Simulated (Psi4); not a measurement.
**CH6AlOSi (SMILES [CH3][Al][O][SiH3]) at U-r2SCAN/6-311+G(d,p) (density fitting with cc-pvdz-jkfit, sweep point 2)**

Aim: the vertical doublet–quartet gap of CH6AlOSi at U-r2SCAN/6-311+G** (density fitting with cc-pvdz-jkfit, sweep point 2), from 2 runs. The job is set up through a Python script.

The calculation is run with Psi4 1.11.

3 further runs of the same task are left out: 3 that didn't finish.

## Step 1: The structure to begin with

CH6AlOSi has 10 atoms, charge 0, and is taken as a doublet. As SMILES, `[CH3][Al][O][SiH3]`. Geometry: relaxed at PBE0-D4/def2-TZVP. This is one conformer, not always the lowest.

Bond lengths: C1–Al2 1.967 Å, Al2–O3 1.696 Å, O3–Si4 1.625 Å, C1–H5 1.095 Å, C1–H6 1.095 Å, C1–H7 1.091 Å, Si4–H8 1.489 Å, Si4–H9 1.487 Å, Si4–H10 1.488 Å. Some angles: C1–Al2–O3 116.4°, Al2–O3–Si4 163.5°, Al2–C1–H5 108.9°, Al2–C1–H6 109.0°, Al2–C1–H7 113.2°, O3–Si4–H8 111.1°, O3–Si4–H9 110.0°, O3–Si4–H10 110.0°, H5–C1–H6 107.8°, H5–C1–H7 108.9°.

## Step 2: A single-point energy at U-r2SCAN/6-311+G(d,p) (density fitting with cc-pvdz-jkfit, sweep point 2)

calc.py reads:

```python
import psi4

psi4.set_memory(1600000000)
psi4.set_num_threads(1)
psi4.core.set_output_file('output.dat', False)

molecule = psi4.geometry("""
0 2
C      0.46071523     3.74505923    -2.53487862
Al     2.05318743     0.56805167    -1.44771918
O      0.36698481    -1.24854205     0.58411435
Si    -0.54405215    -3.51375676     2.44530561
H     -1.32469801     3.31042223    -3.48559984
H      0.02796795     4.88702073    -0.86492765
H      1.64368378     4.84903724    -3.81138862
H      1.29786390    -5.64007659     2.42603040
H     -3.04434879    -4.49339078     1.61514892
H     -0.78045689    -2.56057890     5.07939485
units bohr
symmetry c1
""")

psi4.set_options({
    'reference': 'uks',
    'puream': True,
    'scf_type': 'df',
    'dft_radial_points': 99,
    'dft_spherical_points': 590,
    'df_basis_scf': 'cc-pvdz-jkfit',
    'maxiter': 100,
})

result = psi4.energy("r2scan/6-311+G**")
print('E =', round(result, 9))
```

The run is started by

```
$ python calc.py
```

output.dat:

```text
[...]
  Running in c1 symmetry.
[...]
  Nuclear repulsion =  190.782871629152282
[...]
  Multiplicity = 2
[...]
  Nalpha       = 24
  Nbeta        = 23
[...]
    Number of basis functions: 140
[...]
   @DF-UKS iter   1:  -648.15135014863063   -1.61125e-01   9.05584e-03 DIIS/ADIIS
[...]
   @DF-UKS iter  10:  -648.84452894678520   -6.73715e-08   7.55519e-07 DIIS
[...]
   @S^2 Observed:                7.534578795E-01
[...]
    Orbital Energies [Eh]
    ---------------------
    Alpha Occupied:
       1A    -65.823949     2A    -55.757858     3A    -18.938309
       4A    -10.014862     5A     -5.208303     6A     -4.069059
       7A     -3.551508     8A     -3.549156     9A     -3.549142
      10A     -2.611275    11A     -2.607402    12A     -2.603628
      13A     -0.935012    14A     -0.655791    15A     -0.514623
      16A     -0.411439    17A     -0.374198    18A     -0.373865
      19A     -0.352598    20A     -0.351971    21A     -0.306227
      22A     -0.283041    23A     -0.281433    24A     -0.175110
    Alpha Virtual:
      25A     -0.065952    26A     -0.008759    27A      0.013326
[...]
  @DF-UKS Final Energy:  -648.84452894678520
   => Energetics <=
    Nuclear Repulsion Energy =            190.7828716291522824
    One-Electron Energy =               -1277.1031881719213743
    Two-Electron Energy =                 493.3066268604426341
    DFT Exchange-Correlation Energy =     -55.8308392644588238
    Empirical Dispersion Energy =           0.0000000000000000
    VV10 Nonlocal Energy =                  0.0000000000000000
    Total Energy =                       -648.8445289467852035
[...]
 Multipole Moments:
 ------------------------------------------------------------------------------------
     Multipole            Electronic (a.u.)      Nuclear  (a.u.)        Total (a.u.)
 ------------------------------------------------------------------------------------
 L = 1.  Multiply by 2.5417464519 to convert [e a0] to [Debye]
 Dipole X            :          3.6094317           -3.4813943            0.1280374
 Dipole Y            :         -1.1968953            1.4716587            0.2747634
 Dipole Z            :         -1.1952874            0.9562121           -0.2390753
 Magnitude           :                                                    0.3860641
[...]
```

The script printed:

```text
E = -648.844528947
```

Wall time 2.3 min (1 thread of Intel Xeon Platinum 8259CL at 2.50GHz (Skylake/Cascade Lake), shared host); peak memory 1.3 GiB.

## Step 3: The quartet, same level

calc.py, as its differences from that of step 2:

```diff
@@ -2,8 +2,8 @@
 
-psi4.set_memory(1600000000)
+psi4.set_memory('1600 MB')
 psi4.set_num_threads(1)
-psi4.core.set_output_file('output.dat', False)
+psi4.set_output_file('psi4.out', False)
 
-molecule = psi4.geometry("""
-0 2
+m = psi4.geometry("""
+0 4
 C      0.46071523     3.74505923    -2.53487862
@@ -23,2 +23,3 @@
 psi4.set_options({
+    'basis': '6-311+G**',
     'reference': 'uks',
@@ -32,3 +33,3 @@
 
-result = psi4.energy("r2scan/6-311+G**")
+result, w = psi4.energy('r2scan', molecule=m, return_wfn=True)
 print('E =', round(result, 9))
```

The run is started by

```
$ python calc.py
```

psi4.out:

```text
[...]
  Running in c1 symmetry.
[...]
  Nuclear repulsion =  190.782871629152282
[...]
  Multiplicity = 4
[...]
  Nalpha       = 25
  Nbeta        = 22
[...]
    Number of basis functions: 140
[...]
   @DF-UKS iter   1:  -647.78458832127808    2.05637e-01   9.28021e-03 ADIIS/DIIS
[...]
   @DF-UKS iter  16:  -648.64013664127674   -3.68199e-08   4.67446e-07 DIIS
[...]
   @S^2 Observed:                3.755635346E+00
[...]
    Orbital Energies [Eh]
    ---------------------
    Alpha Occupied:
       1A    -65.845819     2A    -55.751800     3A    -18.967714
       4A    -10.093282     5A     -5.230151     6A     -4.063992
       7A     -3.573550     8A     -3.571334     9A     -3.570545
      10A     -2.604549    11A     -2.602976    12A     -2.601739
      13A     -0.962062    14A     -0.725434    15A     -0.536775
      16A     -0.438450    17A     -0.428682    18A     -0.426186
      19A     -0.386218    20A     -0.377868    21A     -0.370102
      22A     -0.314161    23A     -0.298777    24A     -0.180393
      25A     -0.086683
    Alpha Virtual:
[...]
  @DF-UKS Final Energy:  -648.64013664127674
   => Energetics <=
    Nuclear Repulsion Energy =            190.7828716291522824
    One-Electron Energy =               -1275.9257137602871808
    Two-Electron Energy =                 492.2809567777252369
    DFT Exchange-Correlation Energy =     -55.7782512878671497
    Empirical Dispersion Energy =           0.0000000000000000
    VV10 Nonlocal Energy =                  0.0000000000000000
    Total Energy =                       -648.6401366412767402
[...]
 Multipole Moments:
 ------------------------------------------------------------------------------------
     Multipole            Electronic (a.u.)      Nuclear  (a.u.)        Total (a.u.)
 ------------------------------------------------------------------------------------
 L = 1.  Multiply by 2.5417464519 to convert [e a0] to [Debye]
 Dipole X            :          2.6159496           -3.4813943           -0.8654448
 Dipole Y            :         -0.9086890            1.4716587            0.5629697
 Dipole Z            :         -0.8720170            0.9562121            0.0841951
 Magnitude           :                                                    1.0358660
[...]
```

On the terminal:

```text
E = -648.640136641
```

Run time: 3.2 min. Hardware: 1 thread of Intel Xeon Platinum 8259CL at 2.50GHz (Skylake/Cascade Lake), shared host; peak memory 1.3 GiB.

## Step 4: What came out

Level: U-r2SCAN/6-311+G** (density fitting with cc-pvdz-jkfit, sweep point 2).

```
                                        quantity          value
                           doublet: total energy  -648.84453 Eh
                          doublet: dipole moment         0.98 D
     doublet: HOMO energy (highest over α and β)       -4.76 eV
      doublet: LUMO energy (lowest over α and β)       -2.58 eV
                                   doublet: ⟨S²⟩          0.753
                           quartet: total energy  -648.64014 Eh
                          quartet: dipole moment         2.63 D
     quartet: HOMO energy (highest over α and β)       -2.36 eV
                                   quartet: ⟨S²⟩          3.756
vertical energy of the quartet above the doublet       5.562 eV
```

**Reading.** At this shape the quartet lies 5.56 eV (128 kcal/mol) above the doublet.
